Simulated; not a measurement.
# CsMgB: what a guessed cell relaxes into, part 2 of 2

Where does this trial cell of CsMgB go when cell and atoms are let free?

DFT PBE, scalar-relativistic, plane waves, PAW. The steps go on from the part before.

## Step 4: Relaxation on the finer mesh

The end of the coarse run is made exact in the group found at a tolerance of 0.06 Å and reduced to its primitive cell.

input.yaml

```yaml
crystal:
  lattice:
    - [3.4675876801, -3.5551290063, 0.0]
    - [3.4675876801, 3.5551290063, 0.0]
    - [0.0, 0.0, 4.5783959278]
  atoms:
    - { symbol: Cs, position: [0.0, 0.0, 0.5] }
    - { symbol: Mg, position: [0.5, 0.5, 0.0] }
    - { symbol: B, position: [0.5, 0.5, 0.5] }
basis:
  ecutwfc: 420
kpoints:
  mp_grid: { grid: [10, 10, 10] }
hamiltonian:
  xc: pbe
scf:
  occupations: { method: gaussian, width: 0.1 }
output:
  forces: true
  stress: true
  eigenvalues: true
relax:
  adjacent_minimum: "off"
  f_tol: 0.01
  max_steps: 80
  cell: { stress_tol: 0.05 }
```

On the command line:

```console
$ dft run input.yaml --threads 1 --pin off --max-ram 2048MiB --backend cpu --events-out ev --progress --plain --runs-dir out
```

The log of the run:

```text
Warning: RAYON_NUM_THREADS=1 ignored (pool sized by the plan → 1); use --threads N
Engine: dft, aarch64-unknown-linux-gnu
Pseudopotentials: kind: paw
Pseudopotential: Cs, paw, valence charge 9, recommended cutoff 420 eV (normal), Cs.paw
Pseudopotential: Mg, paw, valence charge 10, recommended cutoff 420 eV (normal), Mg.paw
Pseudopotential: B, paw, valence charge 3, recommended cutoff 420 eV (normal), B.paw
Functional definition: PBE
  parameter kappa = 0.804
  parameter beta = 0.06672455060314922
  exchange = pbe_x(kappa = kappa, mu = beta*pi^2/3)
  correlation = pbe_c(beta = beta)
Crystal: 3 atoms, lattice volume = 112.882 Å³
Basis set: ecut = 420 eV, 2231 PW (Γ), exchange–correlation on 72×72×64 points (8 copies of the dense FFT grid, shifted against one another)
Bands: 15, of which v1, the nominal top of the filled ones, is band 11 counted from 1 (10 counted from 0)
Symmetry: 8 space group operations
Space group: Cmmm (ITA 65), of the structure as read, at distance tolerance 4.8e-5 Å
k-points: 186 of 1000
Non-local potential: Cs, projectors of the file, l = 0: 3, l = 1: 2, l = 2: 2, l = 3: 2
Non-local potential: Mg, projectors of the file, l = 0: 3, l = 1: 2, l = 2: 1
Non-local potential: B, projectors of the file, l = 0: 2, l = 1: 2, l = 2: 1
PAW form: soft (Blöchl's): semilocal exchange-correlation on the pseudo side does not see the compensation charge
PAW one-centre angular grid: Cs, 194 points (default); XC on 64 Gauss nodes
PAW one-centre angular grid: Mg, 110 points (default); XC on 64 Gauss nodes
PAW one-centre angular grid: B, 110 points (default); XC on 64 Gauss nodes
Initial density: superposition of atomic densities (neutral atoms: chi_scale 0, normalization atom), corrected by the library's trained network
Initial wavefunctions: pseudopotential atomic-orbital guess
Functional: x = pbe(κ = 0.804, μ = 0.2195149727645171), c = pbe(β = 0.06672455060314922)
SCF iter   1: F=—  HF=-7747.247718 eV  |F-HF|=—  |Δ(HF+E_count)|=         —  Δρ=4.27e-3  dr2=6.05e-2  ethr=1.77e-3  ⟨swp⟩=6.6  Hψ=16177  notcnv=0
preconditioner: auto → Kerker (q_TF=auto, 2.077 Å⁻¹)  [metal: Δε(μ)=0.001 eV  Ē_g=7.847 eV  σ=0.100 eV  W_gap=0.01  n_scr=18 (ndim 8)  ℏωp=12.1 eV  f_vac=0.000  D(μ)=3.98/eV (n_scr^D=26)]
SCF iter   2: F=—  HF=-7747.236612 eV  |F-HF|=—  |Δ(HF+E_count)|=   1.11e-2  Δρ=1.91e-3  dr2=1.17e-2  ethr=2.75e-4  ⟨swp⟩=1.4  Hψ=4361  notcnv=0
SCF iter   3: F=—  HF=-7747.235026 eV  |F-HF|=—  |Δ(HF+E_count)|=   1.59e-3  Δρ=6.54e-4  dr2=1.19e-3  ethr=5.30e-5  ⟨swp⟩=2.0  Hψ=3117  notcnv=0  defer=1
SCF iter   4: F=—  HF=-7747.234907 eV  |F-HF|=—  |Δ(HF+E_count)|=   1.18e-4  Δρ=1.60e-4  dr2=7.18e-5  ethr=5.41e-6  ⟨swp⟩=2.0  Hψ=3394  notcnv=0  defer=1
SCF iter   5: F=—  HF=-7747.234883 eV  |F-HF|=—  |Δ(HF+E_count)|=   2.41e-5  Δρ=5.48e-5  dr2=6.34e-6  ethr=3.27e-7  ⟨swp⟩=2.2  Hψ=4062  notcnv=0  defer=2
SCF iter   6: F=—  HF=-7747.234887 eV  |F-HF|=—  |Δ(HF+E_count)|=   4.13e-6  Δρ=2.13e-5  dr2=9.22e-7  ethr=2.88e-8  ⟨swp⟩=2.0  Hψ=4772  notcnv=0  defer=3
SCF iter   7: F=—  HF=-7747.234888 eV  |F-HF|=—  |Δ(HF+E_count)|=   7.58e-7  Δρ=8.21e-6  dr2=1.12e-7  ethr=4.19e-9  ⟨swp⟩=2.0  Hψ=4838  notcnv=0  defer=4
SCF iter   8: F=-7747.234888 eV  HF=-7747.234888 eV  |F-HF|=1.07e-8  |Δ(HF+E_count)|=   1.02e-7  Δρ=2.21e-6  dr2=8.27e-9  ethr=4.55e-10  ⟨swp⟩=5.9  Hψ=12371  notcnv=0
SCF 1 converged in 8 iterations: F = -7747.234888 eV  dr2 = 8.27e-9
relax step   1: F+E_penalty+E_count = -7747.23488837 eV  Δ(F+E_penalty+E_count) = +0.000e0 eV  max|allowed force component| = 1.373e-28 eV/Å  Δτ_max = 0.0000 Å  P = +0.008 GPa  Ω = 112.882 Å³  (8 SCF iters, dr2 threshold 1.00e-7 eV, accepted)
Crystal: 3 atoms, lattice volume = 112.852 Å³
Basis set: ecut = 420 eV, 2223 PW (Γ), exchange–correlation on 72×72×64 points (8 copies of the dense FFT grid, shifted against one another)
Initial density: handed on by an earlier stage of this run
Initial wavefunctions: those handed on with the density
iter 1 solved again at ethr=7.25e-8 eV; its pass at ethr=3.10e-3 eV (dr2=1.60e-5 eV) is discarded
SCF iter   1: F=—  HF=-7747.235162 eV  |F-HF|=—  |Δ(HF+E_count)|=         —  Δρ=6.47e-5  dr2=5.32e-6  ethr=7.25e-8  ⟨swp⟩=2.0  Hψ=18161  notcnv=0
preconditioner: auto → Kerker (q_TF=auto, 2.078 Å⁻¹)  [metal: Δε(μ)=0.002 eV  Ē_g=7.847 eV  σ=0.100 eV  W_gap=0.01  n_scr=18 (ndim 8)  ℏωp=12.1 eV  f_vac=0.000  D(μ)=3.91/eV (n_scr^D=26)]
SCF iter   2: F=—  HF=-7747.235129 eV  |F-HF|=—  |Δ(HF+E_count)|=   3.25e-5  Δρ=3.75e-5  dr2=1.77e-6  ethr=2.42e-8  ⟨swp⟩=2.1  Hψ=3592  notcnv=0
SCF iter   3: F=—  HF=-7747.235130 eV  |F-HF|=—  |Δ(HF+E_count)|=   7.07e-7  Δρ=8.64e-6  dr2=2.00e-7  ethr=8.04e-9  ⟨swp⟩=2.0  Hψ=3675  notcnv=0
SCF iter   4: F=-7747.235130 eV  HF=-7747.235130 eV  |F-HF|=1.82e-10  |Δ(HF+E_count)|=   7.42e-8  Δρ=3.17e-6  dr2=2.49e-8  ethr=1.69e-10  ⟨swp⟩=3.0  Hψ=10959  notcnv=0
SCF 2 converged in 4 iterations: F = -7747.235130 eV  dr2 = 2.49e-8
relax step   2: F+E_penalty+E_count = -7747.23512999 eV  Δ(F+E_penalty+E_count) = -2.416e-4 eV  max|allowed force component| = 1.630e-29 eV/Å  Δτ_max = 0.0000 Å  P = -0.002 GPa  Ω = 112.852 Å³  energy of the carried Pulay correction = +1.751e-6 eV  (4 SCF iters, dr2 threshold 3.72e-8 eV, accepted)
Crystal: 3 atoms, lattice volume = 112.648 Å³
Basis set: ecut = 420 eV, 2191 PW (Γ), exchange–correlation on 72×72×64 points (8 copies of the dense FFT grid, shifted against one another)
iter 1 solved again at ethr=3.52e-7 eV; its pass at ethr=3.10e-3 eV (dr2=7.74e-5 eV) is discarded
SCF iter   1: F=—  HF=-7747.235748 eV  |F-HF|=—  |Δ(HF+E_count)|=         —  Δρ=3.07e-4  dr2=7.70e-5  ethr=3.52e-7  ⟨swp⟩=2.2  Hψ=20589  notcnv=0
preconditioner: auto → Kerker (q_TF=auto, 2.078 Å⁻¹)  [metal: Δε(μ)=0.001 eV  Ē_g=7.853 eV  σ=0.100 eV  W_gap=0.00  n_scr=18 (ndim 8)  ℏωp=12.1 eV  f_vac=0.000  D(μ)=3.93/eV (n_scr^D=26)]
SCF iter   2: F=—  HF=-7747.235752 eV  |F-HF|=—  |Δ(HF+E_count)|=   4.09e-6  Δρ=1.87e-4  dr2=3.36e-5  ethr=3.50e-7  ⟨swp⟩=1.0  Hψ=2790  notcnv=0
SCF iter   3: F=—  HF=-7747.235784 eV  |F-HF|=—  |Δ(HF+E_count)|=   3.14e-5  Δρ=3.17e-5  dr2=2.06e-6  ethr=1.53e-7  ⟨swp⟩=2.0  Hψ=3370  notcnv=0
SCF iter   4: F=—  HF=-7747.235785 eV  |F-HF|=—  |Δ(HF+E_count)|=   9.80e-7  Δρ=7.64e-6  dr2=9.79e-8  ethr=9.38e-9  ⟨swp⟩=2.4  Hψ=3688  notcnv=0
SCF iter   5: F=-7747.235785 eV  HF=-7747.235785 eV  |F-HF|=8.29e-9  |Δ(HF+E_count)|=   6.37e-8  Δρ=2.67e-6  dr2=1.20e-8  ethr=1.15e-10  ⟨swp⟩=5.8  Hψ=13061  notcnv=0
SCF 3 converged in 5 iterations: F = -7747.235785 eV  dr2 = 1.20e-8
relax step   3: F+E_penalty+E_count = -7747.23578482 eV  Δ(F+E_penalty+E_count) = -6.548e-4 eV  max|allowed force component| = 8.020e-30 eV/Å  Δτ_max = 0.0000 Å  P = -0.006 GPa  Ω = 112.648 Å³  energy of the carried Pulay correction = +1.952e-5 eV  (5 SCF iters, dr2 threshold 2.52e-8 eV, accepted)
Crystal: 3 atoms, lattice volume = 112.694 Å³
Basis set: ecut = 420 eV, 2195 PW (Γ), exchange–correlation on 72×72×64 points (8 copies of the dense FFT grid, shifted against one another)
iter 1 solved again at ethr=4.47e-8 eV; its pass at ethr=3.10e-3 eV (dr2=9.84e-6 eV) is discarded
SCF iter   1: F=—  HF=-7747.235849 eV  |F-HF|=—  |Δ(HF+E_count)|=         —  Δρ=5.14e-5  dr2=2.63e-6  ethr=4.47e-8  ⟨swp⟩=2.1  Hψ=18157  notcnv=0
preconditioner: auto → Kerker (q_TF=auto, 2.078 Å⁻¹)  [metal: Δε(μ)=0.003 eV  Ē_g=7.857 eV  σ=0.100 eV  W_gap=0.02  n_scr=18 (ndim 8)  ℏωp=12.1 eV  f_vac=0.000  D(μ)=3.93/eV (n_scr^D=26)]
SCF iter   2: F=—  HF=-7747.235816 eV  |F-HF|=—  |Δ(HF+E_count)|=   3.22e-5  Δρ=3.08e-5  dr2=1.13e-6  ethr=1.20e-8  ⟨swp⟩=2.5  Hψ=4144  notcnv=0
SCF iter   3: F=—  HF=-7747.235817 eV  |F-HF|=—  |Δ(HF+E_count)|=   4.55e-7  Δρ=5.61e-6  dr2=8.34e-8  ethr=5.15e-9  ⟨swp⟩=2.0  Hψ=3376  notcnv=0
SCF iter   4: F=—  HF=-7747.235817 eV  |F-HF|=—  |Δ(HF+E_count)|=   2.89e-8  Δρ=2.26e-6  dr2=1.27e-8  ethr=3.79e-10  ⟨swp⟩=2.1  Hψ=3427  notcnv=0
SCF iter   5: F=-7747.235817 eV  HF=-7747.235817 eV  |F-HF|=2.71e-10  |Δ(HF+E_count)|=   2.79e-9  Δρ=6.05e-7  dr2=6.04e-10  ethr=3.73e-11  ⟨swp⟩=4.5  Hψ=9191  notcnv=0
SCF 4 converged in 5 iterations: F = -7747.235817 eV  dr2 = 6.04e-10
relax step   4: F+E_penalty+E_count = -7747.23581690 eV  Δ(F+E_penalty+E_count) = -3.208e-5 eV  max|allowed force component| = 1.338e-28 eV/Å  Δτ_max = 0.0000 Å  P = +0.001 GPa  Ω = 112.694 Å³  energy of the carried Pulay correction = +1.695e-5 eV  (5 SCF iters, dr2 threshold 8.20e-9 eV, accepted)
Initial wavefunctions: pseudopotential atomic-orbital guess (no wavefunctions were taken with the density)
iter 1 solved again at ethr=5.81e-8 eV; its pass at ethr=3.10e-3 eV (dr2=1.28e-5 eV) is discarded
SCF iter   1: F=—  HF=-7747.235843 eV  |F-HF|=—  |Δ(HF+E_count)|=         —  Δρ=1.46e-5  dr2=1.45e-8  ethr=5.81e-8  ⟨swp⟩=3.6  Hψ=24262  notcnv=0
SCF iter   2: F=—  HF=-7747.235815 eV  |F-HF|=—  |Δ(HF+E_count)|=   2.79e-5  Δρ=7.54e-6  dr2=4.20e-9  ethr=6.58e-11  ⟨swp⟩=3.0  Hψ=5363  notcnv=0
SCF iter   3: F=—  HF=-7747.235817 eV  |F-HF|=—  |Δ(HF+E_count)|=   1.65e-6  Δρ=1.15e-6  dr2=3.92e-10  ethr=1.91e-11  ⟨swp⟩=2.0  Hψ=3996  notcnv=0
SCF iter   4: F=—  HF=-7747.235817 eV  |F-HF|=—  |Δ(HF+E_count)|=   2.56e-8  Δρ=2.87e-7  dr2=7.58e-11  ethr=1.78e-12  ⟨swp⟩=2.3  Hψ=4216  notcnv=0
SCF iter   5: F=-7747.235817 eV  HF=-7747.235817 eV  |F-HF|=6.37e-12  |Δ(HF+E_count)|=  2.47e-10  Δρ=6.91e-8  dr2=1.40e-11  ethr=1.00e-12  ⟨swp⟩=6.7  Hψ=13724  notcnv=0
SCF 5 converged in 5 iterations: F = -7747.235817 eV  dr2 = 1.40e-11
relax step   5: F+E_penalty+E_count = -7747.23581680 eV  Δ(F+E_penalty+E_count) = +1.049e-7 eV  max|allowed force component| = 1.578e-30 eV/Å  Δτ_max = 0.0000 Å  P = +0.001 GPa  Ω = 112.694 Å³  stress off target by 2.23e-2 GPa  SCF on the basis re-selected at this cell (its energy is not comparable with the rows above)  (5 SCF iters)
basis re-selected at this cell: Δ(F+E_penalty+E_count) = +1.049e-7 eV, ΔP = +0.000 GPa vs the last step (what re-selecting the basis moved, of the pressure what is left beyond the Pulay correction that the steps carried, after the strain that the cell walked since its last selection, with what the two solves' SCF thresholds leave and, on support functions, any second-order correction that the steps lacked; it is no measure of the basis error at this ecutwfc). This SCF's stress stands 2.23e-2 GPa from its target on what of the cell is left free (relax.cell.stress_tol is 5.00e-2 GPa) and its largest allowed force component is 1.58e-30 eV/Å (relax.f_tol is 1.00e-2 eV/Å): within both
SCF converged after 5 iterations
Free energy (F): -7747.235817 eV
Harris-Foulkes:  -7747.235817 eV  (|F-HF|=6.37e-12)
Internal energy: -7747.216153 eV  (E = F + TS)
E sigma→0 (E₀):  -7747.225985 eV
Entropy (-TS):   -0.019663 eV (-6.554 meV/atom)
Fermi energy:    3.608075 eV
--- Per-component energies (eV) ---
  E_band       = -439.600952
  E_kinetic    = 255.817934
  E_local      = -2232.104245  (includes V_loc(G=0)·N_el)
  E_nonlocal   = 140.040581
  E_hartree    = 821.692819
  E_xc         = -230.656628
  E_vxc        = -195.679021  (∫ρ·V_xc dr)
  E_paw        = -5437.451094  (= ΣΔE_a)
  E_vpaw       = -51.061827  (= ΣTr[D̂ρ^β])
  E_aug_tail   = -0.000007  (compensation charges beyond the density's cutoff)
  E_ewald      = -1064.555512
  E_smearing   = -0.019663  (= −TS)
  E_closure    = -0.000000  (closes the sum)
  Σ components = -7747.235817   (vs F -7747.235817, Δ=0.00e0)
--- Forces (eV/Å), atoms counted from 1 ---
  atom   1  Cs     0.00000000     0.00000000     0.00000000
  atom   2  Mg     0.00000000     0.00000000     0.00000000
  atom   3  B      0.00000000     0.00000000     0.00000000
  max |Σ_I F_I| component: 4.73e-30 eV/Å
--- Stress (GPa, compression-positive) ---
        0.017224      -0.000000       0.000000
       -0.000000       0.007843       0.000000
        0.000000       0.000000      -0.022344
  P = ⅓ Tr σ = 0.0009 GPa (0.009 kbar)
--- Band table (eV; the first three rows and the last of 186) ---
  k-point 0: bands = ["-71.9170", "-38.7347", "-38.7345", "-38.5483", "-18.6117", "-5.4333", "-5.3703", "-5.3691", "-2.5254", "3.2467", "3.6123", "4.1432", "4.1458", "5.5888", "8.0075"]
  k-point 1: bands = ["-71.9170", "-38.7347", "-38.7345", "-38.5483", "-18.6095", "-5.4766", "-5.3658", "-5.3646", "-2.4759", "2.7394", "4.1359", "4.1755", "4.1781", "5.6498", "8.0817"]
  k-point 2: bands = ["-71.9170", "-38.7347", "-38.7345", "-38.5483", "-18.6038", "-5.5858", "-5.3540", "-5.3529", "-2.3391", "2.0976", "4.2691", "4.2714", "4.8621", "5.8293", "7.4315"]
  k-point 185: bands = ["-71.9170", "-38.7347", "-38.7345", "-38.5482", "-18.5716", "-5.7652", "-5.5096", "-5.5090", "-1.7505", "1.3624", "4.1210", "4.1227", "4.3007", "4.3045", "8.3940"]
--- Relaxed structure (4 steps of the walk, 4 accepted, 1 SCFs on fresh bases) ---
  F+E_penalty+E_count = -7747.23581680 eV   max|allowed force component| = 1.578e-30 eV/Å   (the final SCF, on the basis selected at the relaxed cell)
  cell:  # Å, volume = 112.6937 Å³
    - [3.5045239719556833, -3.508478646412719, -5.451309218660843e-33]
    - [3.5045239719556833, 3.508478646412719, -6.0180012715510566e-33]
    - [-7.298020923211016e-33, -3.649010461605508e-34, 4.582704384258632]
  atoms:
    - { symbol: Cs, position: [3.428452622302812e-35, 3.4284526223028206e-35, 0.5] }
    - { symbol: Mg, position: [0.49999999999999994, 0.49999999999999994, 2.2073488018161945e-35] }
    - { symbol: B, position: [0.49999999999999994, 0.49999999999999994, 0.5] }
```

It took 85 s on 1 thread of Arm Neoverse V2, shared host; peak memory 0.58 GiB.

The steps of the relaxation:

| step | E - E(step 1) (eV/cell) | largest force component (eV/Å) | pressure (GPa) | volume (Å³) |
| --- | --- | --- | --- | --- |
| 1 | 0.0000 | 0.0000 | 0.01 | 112.88 |
| 2 | -0.0002 | 0.0000 | 0.00 | 112.85 |
| 3 | -0.0009 | 0.0000 | -0.01 | 112.65 |
| 4 | -0.0009 | 0.0000 | 0.00 | 112.69 |
| 5 | -0.0009 | 0.0000 | 0.00 | 112.69 |

Step 1 is the start. Step 5 repeats the geometry before it on a plane-wave basis chosen anew for that cell, so its energy need not be comparable with the rows above.

Lengths and angles in the start's conventional setting:

|  | before | after | change |
| --- | --- | --- | --- |
| a (Å) | 6.935 | 7.009 | +1.1 % |
| b (Å) | 7.110 | 7.017 | -1.3 % |
| c (Å) | 4.578 | 4.583 | +0.1 % |
| volume (Å³/atom) | 37.63 | 37.56 | -0.2 % |
| shortest distance (Å) | 2.289 | 2.291 | +0.1 % |
| space group (0.01 Å) | Cmmm | Cmmm | same |

The run keeps the 8 symmetry operations of the start, so it could not have lowered the symmetry.

## Step 5: Results

The summary covers parts 1 to 2. Changes of volume or cell count from the first structure of part 1.

| quantity | value |
| --- | --- |
| symmetry at the end (tolerance 0.05 Å) | space group P4/mmm (No. 123) |
| conventional cell | a = 4.959 Å, b = 4.959 Å, c = 4.583 Å, α = 90.00°, β = 90.00°, γ = 90.00° |
| volume | 37.56 Å³/atom |
| energy over the elements | +1.08 eV/atom |
| gap on the mesh | none (metal) |

**Reading.** The symmetry goes from space group Cm (No. 8) to space group P4/mmm (No. 123) (read at 0.05 Å; 0.001 Å gives Cmmm (No. 65)), and the volume per atom grows by 61.6 % from the first guess. The formation energy is positive, so the separate elements lie lower. No finished test with a distortion of lower symmetry is shown, so the end may be a saddle point. Where forces pass 15 eV/Å atoms stand far too close, the PAW spheres overlap strongly and those numbers are rough.
